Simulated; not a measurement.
# Mo3W2: properties of a relaxed candidate, part 2 of 4

The task, for Mo3W2: see whether it has a gap, which orbitals make up the states near it and how charge is shared, tighten the relaxation, compute its phonons and get its elastic tensor.

DFT PBE, scalar-relativistic, plane waves, PAW. The steps go on from the part before.

### Step 4. Relaxing to 0.001 eV/Å, on the response runs' mesh and smearing

input.yaml reads:

```yaml
crystal:
  lattice:
    - [0.0, 2.2432968989, 11.2056348339]
    - [1.5851125721, 0.0, 11.2056348339]
    - [1.5851125721, 2.2432968989, 0.0]
  atoms:
    - { symbol: Mo, position: [0.9004915664, 0.9004915664, 0.0995084336] }
    - { symbol: Mo, position: [0.5, 0.5, 0.5] }
    - { symbol: Mo, position: [0.0995084336, 0.0995084336, 0.9004915664] }
    - { symbol: W, position: [0.6996602127, 0.6996602127, 0.3003397873] }
    - { symbol: W, position: [0.3003397873, 0.3003397873, 0.6996602127] }
basis:
  ecutwfc: 420
kpoints:
  mp_grid: { grid: [14, 14, 14] }
hamiltonian:
  xc: pbe
scf:
  occupations: { method: fermi_dirac, width: 0.15 }
output:
  forces: true
  stress: true
  eigenvalues: true
relax:
  adjacent_minimum: "off"
  f_tol: 0.001
  max_steps: 60
  cell: { stress_tol: 0.01 }
```

The run is started by

```sh
$ dft run input.yaml --threads 4 --pin off --max-ram 8192MiB --backend cpu --events-out ev --progress --plain --runs-dir out
```

Standard output:

```text
Warning: RAYON_NUM_THREADS=4 ignored (pool sized by the plan → 4); use --threads N
basis.fft_grid_basis auto: the FFT boxes are laid along the combinations [[1, -1, 0], [0, 1, 0], [0, 0, 1]] of the cell's own vectors, 2.747, 11.317 and 2.747 Å long. The dense box has 20×80×20 points. Along the cell's own vectors, as sized, it would have 80×80×20, 4.00 times as many. basis.fft_grid_basis: typed keeps the cell's own vectors: state it where this run's energies or levels are differenced outside the engine with another run's, or held beside a run that keeps those vectors.
band count auto-derived: 43 (N_el = 70.0; filled up to band 35; 42 by the electrons, moments and atoms)
Engine: dft, x86_64-unknown-linux-gnu
Pseudopotentials: kind: paw
Pseudopotential: Mo, paw, valence charge 14, recommended cutoff 420 eV (normal), Mo.paw
Pseudopotential: W, paw, valence charge 14, recommended cutoff 420 eV (normal), W.paw
Functional definition: PBE
  parameter kappa = 0.804
  parameter beta = 0.06672455060314922
  exchange = pbe_x(kappa = kappa, mu = beta*pi^2/3)
  correlation = pbe_c(beta = beta)
Crystal: 5 atoms, lattice volume = 79.692 Å³
Basis set: ecut = 420 eV, 1583 PW (Γ), FFT grids on a1−a2, a2, a3, exchange–correlation on 40×160×40 points (8 copies of the dense FFT grid, shifted against one another)
Bands: 43, of which v1, the nominal top of the filled ones, is band 35 counted from 1 (34 counted from 0)
Symmetry: 8 space group operations
Space group: Fmmm (ITA 69), of the structure as read, at distance tolerance 4.3e-5 Å
k-points: 428 of 2744
Non-local potential: Mo, projectors of the file, l = 0: 3, l = 1: 2, l = 2: 2, l = 3: 1
Non-local potential: W, projectors of the file, l = 0: 3, l = 1: 2, l = 2: 2, l = 3: 1
PAW form: soft (Blöchl's): semilocal exchange-correlation on the pseudo side does not see the compensation charge
PAW one-centre angular grid: Mo, 590 points (default); XC on 64 Gauss nodes
PAW one-centre angular grid: W, 590 points (default); XC on 64 Gauss nodes
Initial density: superposition of atomic densities (neutral atoms: chi_scale 0, normalization atom), corrected by the library's trained network
Initial wavefunctions: pseudopotential atomic-orbital guess
Functional: x = pbe(κ = 0.804, μ = 0.2195149727645171), c = pbe(β = 0.06672455060314922)
SCF iter   1: F=—  HF=-35637.806107 eV  |F-HF|=—  |Δ(HF+E_count)|=         —  Δρ=2.76e-3  dr2=8.57e-3  ethr=1.77e-3  ⟨swp⟩=6.4  Hψ=157535  notcnv=0  defer=87
automatic band count: the SCF goes on with 51 bands, as 43 were too few: the levels above may hold too much charge
preconditioner: auto → Kerker (q_TF=auto, 2.670 Å⁻¹)  [metal: Δε(μ)=0.000 eV  Ē_g=6.644 eV  σ=0.150 eV  W_gap=0.00  n_scr=24 (ndim 8)  ℏωp=22.8 eV  f_vac=0.000  D(μ)=3.03/eV (n_scr^D=24)]
SCF iter   2: F=—  HF=-35637.805714 eV  |F-HF|=—  |Δ(HF+E_count)|=   3.93e-4  Δρ=1.64e-3  dr2=3.64e-3  ethr=1.22e-5  ⟨swp⟩=1.1  Hψ=25327  notcnv=0  defer=84
SCF iter   3: F=—  HF=-35637.805481 eV  |F-HF|=—  |Δ(HF+E_count)|=   2.33e-4  Δρ=1.85e-4  dr2=1.27e-4  ethr=5.21e-6  ⟨swp⟩=1.0  Hψ=21554  notcnv=0  defer=84
SCF iter   4: F=—  HF=-35637.805473 eV  |F-HF|=—  |Δ(HF+E_count)|=   7.13e-6  Δρ=4.26e-5  dr2=1.21e-5  ethr=1.81e-7  ⟨swp⟩=1.2  Hψ=21694  notcnv=0  defer=84
SCF iter   5: F=—  HF=-35637.805467 eV  |F-HF|=—  |Δ(HF+E_count)|=   6.98e-6  Δρ=1.44e-5  dr2=3.23e-7  ethr=1.73e-8  ⟨swp⟩=1.8  Hψ=23139  notcnv=0  defer=84
SCF iter   6: F=-35637.805466 eV  HF=-35637.805466 eV  |F-HF|=3.38e-9  |Δ(HF+E_count)|=   3.28e-8  Δρ=2.54e-6  dr2=5.91e-9  ethr=1.43e-10  ⟨swp⟩=7.3  Hψ=70516  notcnv=0
SCF 1 converged in 6 iterations: F = -35637.805466 eV  dr2 = 5.91e-9
relax step   1: F+E_penalty+E_count = -35637.80546648 eV  Δ(F+E_penalty+E_count) = +0.000e0 eV  max|allowed force component| = 5.132e-3 eV/Å  Δτ_max = 0.0000 Å  P = +0.093 GPa  Ω = 79.692 Å³  (6 SCF iters, dr2 threshold 1.00e-7 eV, accepted)
Crystal: 5 atoms, lattice volume = 79.791 Å³
Basis set: ecut = 420 eV, 1599 PW (Γ), FFT grids on a1−a2, a2, a3, exchange–correlation on 40×160×40 points (8 copies of the dense FFT grid, shifted against one another)
Bands: 51, of which v1, the nominal top of the filled ones, is band 35 counted from 1 (34 counted from 0)
Initial density: handed on by an earlier stage of this run
Initial wavefunctions: those handed on with the density
iter 1 solved again at ethr=1.18e-6 eV; its pass at ethr=3.10e-3 eV (dr2=8.28e-4 eV) is discarded
SCF iter   1: F=—  HF=-35637.805415 eV  |F-HF|=—  |Δ(HF+E_count)|=         —  Δρ=3.32e-4  dr2=8.22e-4  ethr=1.18e-6  ⟨swp⟩=1.0  Hψ=66829  notcnv=0
preconditioner: auto → Kerker (q_TF=auto, 2.669 Å⁻¹)  [metal: Δε(μ)=0.001 eV  Ē_g=6.634 eV  σ=0.150 eV  W_gap=0.00  n_scr=24 (ndim 8)  ℏωp=22.8 eV  f_vac=0.000  D(μ)=3.04/eV (n_scr^D=24)]
SCF iter   2: F=—  HF=-35637.805402 eV  |F-HF|=—  |Δ(HF+E_count)|=   1.34e-5  Δρ=1.98e-4  dr2=3.69e-4  ethr=1.17e-6  ⟨swp⟩=1.0  Hψ=21828  notcnv=0
SCF iter   3: F=—  HF=-35637.805387 eV  |F-HF|=—  |Δ(HF+E_count)|=   1.51e-5  Δρ=2.87e-5  dr2=5.25e-6  ethr=5.27e-7  ⟨swp⟩=1.0  Hψ=21828  notcnv=0
SCF iter   4: F=—  HF=-35637.805376 eV  |F-HF|=—  |Δ(HF+E_count)|=   1.06e-5  Δρ=8.01e-6  dr2=1.64e-7  ethr=7.50e-9  ⟨swp⟩=1.0  Hψ=21829  notcnv=0
iter 5 did not close the SCF: its close was put off for the readings that it lacked (scf_convergence_deferred on its scf_iter line)
SCF iter   5: F=-35637.805376 eV  HF=-35637.805376 eV  |F-HF|=1.76e-9  |Δ(HF+E_count)|=   1.61e-8  Δρ=1.63e-6  dr2=2.93e-9  ethr=2.34e-10  ⟨swp⟩=2.1  Hψ=25658  notcnv=0
SCF iter   6: F=-35637.805376 eV  HF=-35637.805376 eV  |F-HF|=0.00e0  |Δ(HF+E_count)|=    0.00e0  Δρ=2.96e-7  dr2=5.40e-11  ethr=4.19e-12  ⟨swp⟩=2.1  Hψ=62293  notcnv=0
SCF 2 converged in 6 iterations: F = -35637.805376 eV  dr2 = 5.40e-11
relax step   2: F+E_penalty+E_count = -35637.80537594 eV  Δ(F+E_penalty+E_count) = +9.054e-5 eV  max|allowed force component| = 1.100e-2 eV/Å  Δτ_max = 0.0014 Å  P = -0.239 GPa  Ω = 79.791 Å³  energy of the carried Pulay correction = -3.555e-5 eV  (6 SCF iters, dr2 threshold 2.52e-8 eV, rejected (line search))
Crystal: 5 atoms, lattice volume = 79.720 Å³
Basis set: ecut = 420 eV, 1591 PW (Γ), FFT grids on a1−a2, a2, a3, exchange–correlation on 40×160×40 points (8 copies of the dense FFT grid, shifted against one another)
iter 1 solved again at ethr=5.20e-7 eV; its pass at ethr=3.10e-3 eV (dr2=3.64e-4 eV) is discarded
SCF iter   1: F=—  HF=-35637.805491 eV  |F-HF|=—  |Δ(HF+E_count)|=         —  Δρ=2.16e-4  dr2=3.62e-4  ethr=5.20e-7  ⟨swp⟩=1.0  Hψ=66809  notcnv=0
preconditioner: auto → Kerker (q_TF=auto, 2.670 Å⁻¹)  [metal: Δε(μ)=0.003 eV  Ē_g=6.640 eV  σ=0.150 eV  W_gap=0.00  n_scr=24 (ndim 8)  ℏωp=22.8 eV  f_vac=0.000  D(μ)=3.04/eV (n_scr^D=24)]
SCF iter   2: F=—  HF=-35637.805486 eV  |F-HF|=—  |Δ(HF+E_count)|=   4.52e-6  Δρ=1.29e-4  dr2=1.63e-4  ethr=5.16e-7  ⟨swp⟩=1.0  Hψ=21828  notcnv=0
SCF iter   3: F=—  HF=-35637.805480 eV  |F-HF|=—  |Δ(HF+E_count)|=   6.82e-6  Δρ=1.90e-5  dr2=2.29e-6  ethr=2.32e-7  ⟨swp⟩=1.0  Hψ=21828  notcnv=0
SCF iter   4: F=—  HF=-35637.805469 eV  |F-HF|=—  |Δ(HF+E_count)|=   1.04e-5  Δρ=5.48e-6  dr2=7.19e-8  ethr=3.27e-9  ⟨swp⟩=1.0  Hψ=21830  notcnv=0
SCF iter   5: F=—  HF=-35637.805469 eV  |F-HF|=—  |Δ(HF+E_count)|=   7.37e-9  Δρ=1.11e-6  dr2=1.32e-9  ethr=1.03e-10  ⟨swp⟩=2.0  Hψ=25845  notcnv=0
SCF iter   6: F=—  HF=-35637.805469 eV  |F-HF|=—  |Δ(HF+E_count)|=    0.00e0  Δρ=1.94e-7  dr2=2.25e-11  ethr=1.88e-12  ⟨swp⟩=2.0  Hψ=26958  notcnv=0
SCF iter   7: F=—  HF=-35637.805469 eV  |F-HF|=—  |Δ(HF+E_count)|=  7.28e-12  Δρ=3.45e-8  dr2=2.08e-12  ethr=1.00e-12  ⟨swp⟩=5.2  Hψ=77541  notcnv=0
SCF iter   8: F=-35637.805469 eV  HF=-35637.805469 eV  |F-HF|=1.46e-11  |Δ(HF+E_count)|=  7.28e-12  Δρ=6.34e-9  dr2=4.12e-14  ethr=1.00e-12  ⟨swp⟩=4.0  Hψ=60703  notcnv=0
SCF 3 converged in 8 iterations: F = -35637.805469 eV  dr2 = 4.12e-14
relax step   3: F+E_penalty+E_count = -35637.80546916 eV  Δ(F+E_penalty+E_count) = -2.682e-6 eV  max|allowed force component| = 3.369e-4 eV/Å  Δτ_max = 0.0005 Å  P = -0.001 GPa  Ω = 79.720 Å³  energy of the carried Pulay correction = -1.012e-5 eV  (8 SCF iters, accepted)
Initial wavefunctions: pseudopotential atomic-orbital guess (no wavefunctions were taken with the density)
iter 1 solved again at ethr=1.90e-9 eV; its pass at ethr=3.10e-3 eV (dr2=1.33e-6 eV) is discarded
SCF iter   1: F=—  HF=-35637.805488 eV  |F-HF|=—  |Δ(HF+E_count)|=         —  Δρ=2.43e-6  dr2=2.08e-10  ethr=1.90e-9  ⟨swp⟩=3.9  Hψ=149024  notcnv=0
preconditioner: auto → Kerker (q_TF=auto, 2.670 Å⁻¹)  [metal: Δε(μ)=0.002 eV  Ē_g=6.640 eV  σ=0.150 eV  W_gap=0.00  n_scr=24 (ndim 8)  ℏωp=22.8 eV  f_vac=0.000  D(μ)=3.04/eV (n_scr^D=24)]
SCF iter   2: F=—  HF=-35637.805480 eV  |F-HF|=—  |Δ(HF+E_count)|=   8.11e-6  Δρ=1.24e-6  dr2=5.17e-11  ethr=1.00e-12  ⟨swp⟩=3.1  Hψ=43414  notcnv=0
iter 3 did not close the SCF: its close was put off for the readings that it lacked (scf_convergence_deferred on its scf_iter line)
SCF iter   3: F=-35637.805480 eV  HF=-35637.805480 eV  |F-HF|=2.18e-11  |Δ(HF+E_count)|=   1.66e-9  Δρ=1.73e-7  dr2=1.54e-12  ethr=1.00e-12  ⟨swp⟩=1.0  Hψ=21828  notcnv=0
iter 4 did not close the SCF: its close was put off for the readings that it lacked (scf_convergence_deferred on its scf_iter line)
SCF iter   4: F=-35637.805480 eV  HF=-35637.805480 eV  |F-HF|=0.00e0  |Δ(HF+E_count)|=  2.91e-11  Δρ=3.15e-8  dr2=2.91e-13  ethr=1.00e-12  ⟨swp⟩=1.0  Hψ=21828  notcnv=0
iter 5 did not close the SCF: its close was put off for the readings that it lacked (scf_convergence_deferred on its scf_iter line)
SCF iter   5: F=-35637.805480 eV  HF=-35637.805480 eV  |F-HF|=7.28e-12  |Δ(HF+E_count)|=  7.28e-12  Δρ=8.16e-9  dr2=3.10e-14  ethr=1.00e-12  ⟨swp⟩=1.0  Hψ=21828  notcnv=0
iter 6 did not close the SCF: its close was put off for the readings that it lacked (scf_convergence_deferred on its scf_iter line)
SCF iter   6: F=-35637.805480 eV  HF=-35637.805480 eV  |F-HF|=1.46e-11  |Δ(HF+E_count)|=  7.28e-12  Δρ=1.32e-9  dr2=7.18e-16  ethr=1.00e-12  ⟨swp⟩=1.0  Hψ=21828  notcnv=0
SCF iter   7: F=-35637.805480 eV  HF=-35637.805480 eV  |F-HF|=7.28e-12  |Δ(HF+E_count)|=  7.28e-12  Δρ=6.50e-10  dr2=1.30e-16  ethr=1.00e-12  ⟨swp⟩=2.3  Hψ=50328  notcnv=0
SCF 4 converged in 7 iterations: F = -35637.805480 eV  dr2 = 1.30e-16
relax step   4: F+E_penalty+E_count = -35637.80547980 eV  Δ(F+E_penalty+E_count) = -1.064e-5 eV  max|allowed force component| = 3.366e-4 eV/Å  Δτ_max = 0.0000 Å  P = -0.001 GPa  Ω = 79.720 Å³  stress off target by 6.93e-3 GPa  SCF on the basis re-selected at this cell (its energy is not comparable with the rows above)  (7 SCF iters)
basis re-selected at this cell: Δ(F+E_penalty+E_count) = -1.064e-5 eV, ΔP = -0.000 GPa vs the last step (what re-selecting the basis moved, of the pressure what is left beyond the Pulay correction that the steps carried, after the strain that the cell walked since its last selection, with what the two solves' SCF thresholds leave and, on support functions, any second-order correction that the steps lacked; it is no measure of the basis error at this ecutwfc). This SCF's stress stands 6.93e-3 GPa from its target on what of the cell is left free (relax.cell.stress_tol is 1.00e-2 GPa) and its largest allowed force component is 3.37e-4 eV/Å (relax.f_tol is 1.00e-3 eV/Å): within both
SCF converged after 7 iterations
Free energy (F): -35637.805480 eV
Harris-Foulkes:  -35637.805480 eV  (|F-HF|=7.28e-12)
Internal energy: -35637.576876 eV  (E = F + TS)
E sigma→0 (E₀):  -35637.691178 eV
Entropy (-TS):   -0.228604 eV (-45.721 meV/atom)
Fermi energy:    21.367256 eV
--- Per-component energies (eV) ---
  E_band       = -350.449952
  E_kinetic    = 2220.517773
  E_local      = -3600.000687  (includes V_loc(G=0)·N_el)
  E_nonlocal   = 428.298446
  E_hartree    = 1222.976123
  E_xc         = -1083.994317
  E_vxc        = -1164.150941  (∫ρ·V_xc dr)
  E_paw        = -26728.258299  (= ΣΔE_a)
  E_vpaw       = -681.066796  (= ΣTr[D̂ρ^β])
  E_aug_tail   = 0.000006  (compensation charges beyond the density's cutoff)
  E_ewald      = -8097.115921
  E_smearing   = -0.228604  (= −TS)
  E_closure    = 0.000000  (closes the sum)
  Σ components = -35637.805480   (vs F -35637.805480, Δ=0.00e0)
--- Forces (eV/Å), atoms counted from 1 ---
  atom   1  Mo     0.00000000     0.00000000    -0.00023625
  atom   2  Mo     0.00000000     0.00000000     0.00000000
  atom   3  Mo     0.00000000     0.00000000     0.00023625
  atom   4  W      0.00000000     0.00000000    -0.00033659
  atom   5  W      0.00000000     0.00000000     0.00033659
  max |Σ_I F_I| component: 0.00e0 eV/Å
--- Stress (GPa, compression-positive) ---
        0.003965       0.000000       0.000000
        0.000000      -0.006928       0.000000
        0.000000       0.000000       0.000623
  P = ⅓ Tr σ = -0.0008 GPa (-0.008 kbar)
--- Band table (eV; the first three rows and the last of 428) ---
  k-point 0: bands = ["-52.7143", "-52.6517", "-39.8838", "-39.7966", "-39.7044", "-17.3245", "-16.7198", "-16.6639", "-16.4677", "-16.3581", "-16.3549", "-14.3464", "-13.8759", "-13.5859", "-13.4327", "-13.3979", "-13.2768", "-13.2360", "-13.2350", "-13.2225", "12.6467", "14.5653", "15.0749", "15.9390", "16.2362", "18.0896", "18.1752", "19.2322", "19.2406", "19.7325", "19.7605", "20.0600", "20.0733", "20.0827", "21.2650", "21.5801", "21.6427", "21.8040", "22.4543", "22.5629", "22.9864", "22.9974", "23.1012", "23.3638", "23.3813", "23.5213", "23.8064", "24.2158", "25.1896", "25.9511", "33.5769"]
  k-point 1: bands = ["-52.7103", "-52.6492", "-39.8757", "-39.7905", "-39.7006", "-17.3136", "-16.7597", "-16.6476", "-16.4961", "-16.3832", "-16.3774", "-14.3339", "-13.8852", "-13.5973", "-13.4880", "-13.3715", "-13.3086", "-13.2602", "-13.2594", "-13.2424", "12.8235", "14.7223", "15.2328", "16.0946", "16.3902", "18.1230", "18.2207", "19.1958", "19.2896", "19.5465", "19.5931", "19.9909", "20.0247", "20.2493", "20.8582", "21.1896", "21.8392", "22.1004", "22.3246", "22.4158", "22.9068", "22.9323", "23.1808", "23.3631", "23.4194", "23.5152", "23.8915", "24.3567", "25.5479", "26.2679", "33.3690"]
  k-point 2: bands = ["-52.6989", "-52.6424", "-39.8524", "-39.7737", "-39.6903", "-17.2842", "-16.8521", "-16.6384", "-16.6054", "-16.4352", "-16.4071", "-14.2997", "-13.9223", "-13.6425", "-13.5990", "-13.4240", "-13.3669", "-13.3143", "-13.3000", "-13.2586", "13.3228", "15.1320", "15.6517", "16.5048", "16.8021", "18.1974", "18.3152", "19.1627", "19.1714", "19.2418", "19.3672", "19.7537", "19.8801", "20.0963", "20.4827", "20.7618", "22.1882", "22.2753", "22.2954", "22.6635", "22.7609", "22.7983", "23.1436", "23.2411", "23.5355", "23.6477", "23.9917", "24.4888", "26.3939", "27.1680", "32.8340"]
  k-point 427: bands = ["-52.7143", "-52.6517", "-39.8838", "-39.7966", "-39.7044", "-17.3248", "-16.7191", "-16.6639", "-16.4677", "-16.3581", "-16.3549", "-14.3523", "-13.8661", "-13.5860", "-13.4324", "-13.4022", "-13.2770", "-13.2360", "-13.2350", "-13.2225", "12.7201", "14.1648", "15.3498", "16.1365", "16.2031", "17.9628", "18.5918", "18.6023", "19.8170", "19.8456", "19.9203", "19.9444", "20.0169", "20.0450", "20.3940", "20.5933", "22.5699", "22.6730", "22.6764", "22.7812", "22.9915", "23.1161", "23.1982", "23.3801", "23.4028", "23.4784", "23.6079", "23.7769", "24.2396", "26.6300", "32.5721"]
--- Relaxed structure (3 steps of the walk, 2 accepted, 1 SCFs on fresh bases) ---
  F+E_penalty+E_count = -35637.80547980 eV   max|allowed force component| = 3.366e-4 eV/Å   (the final SCF, on the basis selected at the relaxed cell)
  cell:  # Å, volume = 79.7199 Å³
    - [0.0, 2.2435158610030674, 11.207113695478931]
    - [1.585309284276741, 0.0, 11.207113695478931]
    - [1.585309284276741, 2.2435158610030674, 0.0]
  atoms:
    - { symbol: Mo, position: [0.9004680165539075, 0.9004680165539075, 0.09953198344609249] }
    - { symbol: Mo, position: [0.5, 0.5, 0.5] }
    - { symbol: Mo, position: [0.09953198344609247, 0.09953198344609247, 0.9004680165539075] }
    - { symbol: W, position: [0.6996782130712448, 0.6996782130712448, 0.3003217869287552] }
    - { symbol: W, position: [0.30032178692875516, 0.30032178692875516, 0.6996782130712449] }
```

It took 3.1 min on 4 threads of Intel Xeon at 2.50GHz (Skylake/Cascade Lake), shared host; peak memory 1.4 GiB.

Relaxation path:

```csv
step,E - E(step 1) (eV/cell),largest force component (eV/Å),pressure (GPa),volume (Å³)
1,0.0000,0.0051,0.09,79.69
2,0.0001,0.0110,-0.24,79.79
3,0.0000,0.0003,0.00,79.72
4,0.0000,0.0003,0.00,79.72
```

Step 1 is the start. Step 4 repeats the geometry before it on a plane-wave basis chosen anew for that cell, so its energy need not be comparable with the rows above. Step 2 was tried and not accepted.

Lengths and angles in the start's conventional setting:

|  | before | after | change |
| --- | --- | --- | --- |
| a (Å) | 3.170 | 3.171 | 0.0 % |
| b (Å) | 4.487 | 4.487 | 0.0 % |
| c (Å) | 22.411 | 22.414 | 0.0 % |
| volume (Å³/atom) | 15.94 | 15.94 | 0.0 % |
| shortest distance (Å) | 2.736 | 2.737 | 0.0 % |
| space group (0.01 Å) | Fmmm | Fmmm | same |

The run keeps the 8 symmetry operations of the start, so it could not have lowered the symmetry.

### Step 5. Changed: pseudopotentials.kind nc, hubbard.sites [{species: Mo, l: d, u_eff: 1.0}], hubbard.double_counting amf, mixing.algorithm broyden, mixing.beta 0.05

input.yaml reads:

```yaml
crystal:
  lattice:
    - [0.0, 2.243515861, 11.2071136955]
    - [1.5853092843, 0.0, 11.2071136955]
    - [1.5853092843, 2.243515861, 0.0]
  atoms:
    - { symbol: Mo, position: [0.9004680166, 0.9004680166, 0.0995319834] }
    - { symbol: Mo, position: [0.5, 0.5, 0.5] }
    - { symbol: Mo, position: [0.0995319834, 0.0995319834, 0.9004680166] }
    - { symbol: W, position: [0.6996782131, 0.6996782131, 0.3003217869] }
    - { symbol: W, position: [0.3003217869, 0.3003217869, 0.6996782131] }
basis:
  ecutwfc: 420
kpoints:
  mp_grid: { grid: [14, 14, 14] }
hamiltonian:
  xc: pbe
  pseudopotentials: { kind: nc }
  hubbard: { sites: [{ species: Mo, l: d, u_eff: 1.0 }], double_counting: amf }
scf:
  occupations: { method: fermi_dirac, width: 0.15 }
  mixing: { algorithm: broyden, beta: 0.05 }
output:
  forces: true
  eigenvalues: true
  stress: true
```

The run is started by

```sh
$ dft run input.yaml --threads 4 --pin off --max-ram 8192MiB --backend cpu --events-out ev --progress --plain --runs-dir out
```

Standard output, cut to the lines that bear on the results:

```text
Warning: basis.ecutwfc = 420 eV is below the records' recommended 1088.45545 eV, and the density's cutoff is lower with it unless basis.ecutrho_ratio is high enough to keep the records' density cutoff: compare with a run at a higher cutoff
Warning: RAYON_NUM_THREADS=4 ignored (pool sized by the plan → 4); use --threads N
[...]
band count auto-derived: 43 (N_el = 70.0; filled up to band 35; 42 by the electrons, moments and atoms)
[...]
Pseudopotentials: kind: nc
Pseudopotential: Mo, nc, valence charge 14, recommended cutoff 1088.45545 eV (normal), Mo.nc.paw
[...]
--- Forces (eV/Å), atoms counted from 1 ---
  atom   1  Mo     0.00000000     0.00000000     0.03579704
  atom   2  Mo     0.00000000     0.00000000     0.00000000
  atom   3  Mo     0.00000000    -0.00000000    -0.03579704
  atom   4  W      0.00000000    -0.00000000    -0.02300936
  atom   5  W      0.00000000     0.00000000     0.02300936
[...]
--- Stress (GPa, compression-positive) ---
        0.201806      -0.000000       0.000000
       -0.000000       0.092852       0.000000
        0.000000       0.000000       0.317243
  P = ⅓ Tr σ = 0.2040 GPa (2.040 kbar)
--- Band table (eV; the first three rows and the last of 428) ---
[...]
Occupation matrices written to <dir>
```

It took 85 s on 4 threads of Intel Xeon at 2.50GHz (Skylake/Cascade Lake), shared host; peak memory 2.2 GiB.

| run | ending | energy change | pressure (GPa) | gap (eV) | force (eV/Å) | cycles | time |
| --- | --- | --- | --- | --- | --- | --- | --- |
| step 4 | converged | - | 0.0 | 0.00 | 0.00 | 27 | 3.1 min |
| variant | converged | not comparable | 0.2 | 0.00 | 0.04 | 18 | 85 s |

Total energies don't compare across a change of potentials; the largest force goes from 0.00 to 0.04 eV/Å. The Hubbard U changed too. The cutoff is far under what these potentials recommend, so these values carry a basis error that can be large.

[end of part 2 of 4]
